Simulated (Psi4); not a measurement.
# MnF2 (SMILES [F][Mn][F]): UOMP2/def2-TZVP (density fitting for correlation)

What is the vertical sextet–quartet gap of MnF2 at UOMP2/def2-TZVP (density fitting for correlation)? Input form: an ASE script.

The calculation is run with Psi4 1.11.

1 further run of the same task is left out (set aside as unsound or not needed).

## (1) Starting point

MnF2: 3 atoms, total charge 0, spin state sextet. As SMILES, `[F][Mn][F]`. The shape comes from GFN2-xTB, which is rough for such elements, and wasn't checked as a minimum.

Bond lengths: Mn1–F2 1.706 Å, Mn1–F3 1.706 Å. Angles: F2–Mn1–F3 178.7°.

## (2) The energy at UOMP2/def2-TZVP (density fitting for correlation)

File f2mn.xyz:

```xyz
3
F2Mn
Mn    -0.010940    -0.006290    -0.000170
F     -0.010150    -0.016210     1.705750
F      0.021090     0.022500    -1.705580
```

File run_ase.py:

```python
import numpy as np
from ase.calculators.psi4 import Psi4
from ase.io import read

a = read('f2mn.xyz')
calc = Psi4(atoms=a, method='omp2', basis='def2-TZVP', memory='1600MB', num_threads=1, charge=0, multiplicity=6, label='psi4-calc', reference='uhf')
calc.psi4.set_options({'puream': True, 'e_convergence': 1e-09, 'd_convergence': 1e-08, 'scf_type': 'pk', 'num_frozen_docc': 7, 'maxiter': 200})
a.calc = calc

print(f'energy: {a.get_potential_energy():.6f} eV')
```

Command:

```
$ python run_ase.py
```

psi4-calc.dat:

```text
[...]
  Running in c1 symmetry.
[...]
  Nuclear repulsion =  152.151313690267244
[...]
  Multiplicity = 6
[...]
  Nalpha       = 24
  Nbeta        = 19
[...]
    Number of basis functions: 107
[...]
   @UHF iter   1: -1348.66331546506126   -2.06185e+00   8.49787e-03 ADIIS/DIIS
[...]
   @UHF iter  13: -1348.90449263665528   -3.91083e-11   8.74668e-09 DIIS
[...]
   @S^2 Observed:                8.764167396E+00
[...]
    Orbital Energies [Eh]
    ---------------------
    Alpha Occupied:
       1A   -240.537281     2A    -29.184576     3A    -26.214902
       4A    -26.214898     5A    -24.889281     6A    -24.889281
       7A    -24.882407     8A     -4.030953     9A     -2.743006
      10A     -2.738785    11A     -2.738784    12A     -1.510250
      13A     -1.490392    14A     -0.715295    15A     -0.715279
      16A     -0.714073    17A     -0.656895    18A     -0.656895
      19A     -0.597905    20A     -0.597896    21A     -0.586446
      22A     -0.530557    23A     -0.530529    24A     -0.475078
    Alpha Virtual:
      25A      0.054795    26A      0.163153    27A      0.163172
[...]
  @UHF Final Energy: -1348.90449263665528
   => Energetics <=
    Nuclear Repulsion Energy =            152.1513136902672443
    One-Electron Energy =               -2169.9817355324739765
    Two-Electron Energy =                 668.9259292055515971
    Total Energy =                      -1348.9044926366550499
  UHF NO Occupations:
  HONO-2 :   22  A 1.0000000
  HONO-1 :   23  A 1.0000000
[...]
 Multipole Moments:
 ------------------------------------------------------------------------------------
     Multipole            Electronic (a.u.)      Nuclear  (a.u.)        Total (a.u.)
 ------------------------------------------------------------------------------------
 L = 1.  Multiply by 2.5417464519 to convert [e a0] to [Debye]
 Dipole X            :         -0.0518544            0.0130017           -0.0388527
 Dipole Y            :         -0.0298139            0.0074754           -0.0223386
 Dipole Z            :         -0.0008013            0.0002020           -0.0005993
 Magnitude           :                                                    0.0448208
[...]
	Warning: cc_lambda option is changed to TRUE
	For this residual convergence, default PCG convergence is:     1.00e-07
[...]
	DF-SCS-MP2 Total Energy (a.u.)     : -1349.71459020136808
	DF-SOS-MP2 Total Energy (a.u.)     : -1349.68004658374002
[...]
	DF-SCS-OMP2 Total Energy (a.u.)    : -1349.73088056178767
	DF-SOS-OMP2 Total Energy (a.u.)    : -1349.63036983460302
	DF-SCS(N)-OMP2 Total Energy (a.u.) : -1349.40548683496058
[...]
	DF-OMP2 Total Energy (a.u.)        : -1349.80597207632104
[...]
```

The script printed:

```text
energy: -36730.091364 eV
```

It took 2.1 min on 1 thread of Intel Xeon 6975P-C (Granite Rapids), shared host; peak memory 0.51 GiB.

## (3) The quartet at the same level

f2mn.xyz is that of step 2.

File run_ase.py:

```python
import numpy as np
from ase.calculators.psi4 import Psi4
from ase.io import read

atoms = read('f2mn.xyz')
calc = Psi4(atoms=atoms, method='omp2', basis='def2-TZVP', memory='1600MB', num_threads=1, charge=0, multiplicity=4, label='psi4-calc', reference='uhf')
calc.psi4.set_options({'puream': True, 'e_convergence': 1e-09, 'd_convergence': 1e-08, 'scf_type': 'pk', 'num_frozen_docc': 7, 'maxiter': 200})
atoms.calc = calc

print(f'energy: {atoms.get_potential_energy():.6f} eV')
```

Command:

```
$ python run_ase.py
```

psi4-calc.dat:

```text
[...]
  Running in c1 symmetry.
[...]
  Nuclear repulsion =  152.151313690267244
[...]
  Multiplicity = 4
[...]
  Nalpha       = 23
  Nbeta        = 20
[...]
    Number of basis functions: 107
[...]
   @UHF iter   1: -1348.48756265324869   -1.88610e+00   9.86180e-03 DIIS/ADIIS
[...]
   @UHF iter  18: -1348.78464876381327   -1.29603e-11   7.61040e-09 DIIS
[...]
   @S^2 Observed:                3.759065971E+00
[...]
    Orbital Energies [Eh]
    ---------------------
    Alpha Occupied:
       1A   -240.528963     2A    -29.146613     3A    -26.214872
       4A    -26.214868     5A    -24.871658     6A    -24.841030
       7A    -24.841029     8A     -3.933219     9A     -2.646635
      10A     -2.625517    11A     -2.625515    12A     -1.512289
      13A     -1.493222    14A     -0.697510    15A     -0.697487
      16A     -0.658701    17A     -0.599151    18A     -0.599138
      19A     -0.592515    20A     -0.563765    21A     -0.521809
      22A     -0.521782    23A     -0.520204
    Alpha Virtual:
      24A      0.000603    25A      0.165963    26A      0.199026
[...]
  @UHF Final Energy: -1348.78464876381327
   => Energetics <=
    Nuclear Repulsion Energy =            152.1513136902672443
    One-Electron Energy =               -2170.4247580942769673
    Two-Electron Energy =                 669.4887956401965994
    Total Energy =                      -1348.7846487638130384
  UHF NO Occupations:
  HONO-2 :   21  A 1.0000000
  HONO-1 :   22  A 1.0000000
[...]
 Multipole Moments:
 ------------------------------------------------------------------------------------
     Multipole            Electronic (a.u.)      Nuclear  (a.u.)        Total (a.u.)
 ------------------------------------------------------------------------------------
 L = 1.  Multiply by 2.5417464519 to convert [e a0] to [Debye]
 Dipole X            :         -0.0525337            0.0130017           -0.0395320
 Dipole Y            :         -0.0302041            0.0074754           -0.0227287
 Dipole Z            :         -0.0008108            0.0002020           -0.0006088
 Magnitude           :                                                    0.0456043
[...]
	Warning: cc_lambda option is changed to TRUE
	For this residual convergence, default PCG convergence is:     1.00e-07
[...]
	DF-SCS-MP2 Total Energy (a.u.)     : -1349.62580203474681
	DF-SOS-MP2 Total Energy (a.u.)     : -1349.60014170437944
[...]
	DF-SCS-OMP2 Total Energy (a.u.)    : -1349.64525530396099
	DF-SOS-OMP2 Total Energy (a.u.)    : -1349.54705307011295
	DF-SCS(N)-OMP2 Total Energy (a.u.) : -1349.25787556808223
[...]
	DF-OMP2 Total Energy (a.u.)        : -1349.70704555548832
[...]
```

The script printed:

```text
energy: -36727.399436 eV
```

Wall time 2.3 min (1 thread of Intel Xeon 6975P-C (Granite Rapids), shared host); peak memory 0.51 GiB.

## (4) Summary of results

At UOMP2/def2-TZVP (density fitting for correlation), 7 core orbitals frozen:

```
                                                           quantity           value
                                               sextet: total energy  -1349.80597 Eh
 sextet: HOMO energy (Hartree–Fock orbitals) (highest over α and β)       -12.93 eV
  sextet: LUMO energy (Hartree–Fock orbitals) (lowest over α and β)         0.53 eV
                sextet: correlation energy (7 core orbitals frozen)      -901.5 mEh
                          sextet: ⟨S²⟩ of the reference determinant           8.764
                                              quartet: total energy  -1349.70705 Eh
quartet: HOMO energy (Hartree–Fock orbitals) (highest over α and β)       -11.44 eV
 quartet: LUMO energy (Hartree–Fock orbitals) (lowest over α and β)         0.02 eV
               quartet: correlation energy (7 core orbitals frozen)      -922.4 mEh
                         quartet: ⟨S²⟩ of the reference determinant           3.759
                    vertical energy of the quartet above the sextet        2.692 eV
```

At this shape the quartet lies 2.69 eV (260 kJ/mol) above the sextet.
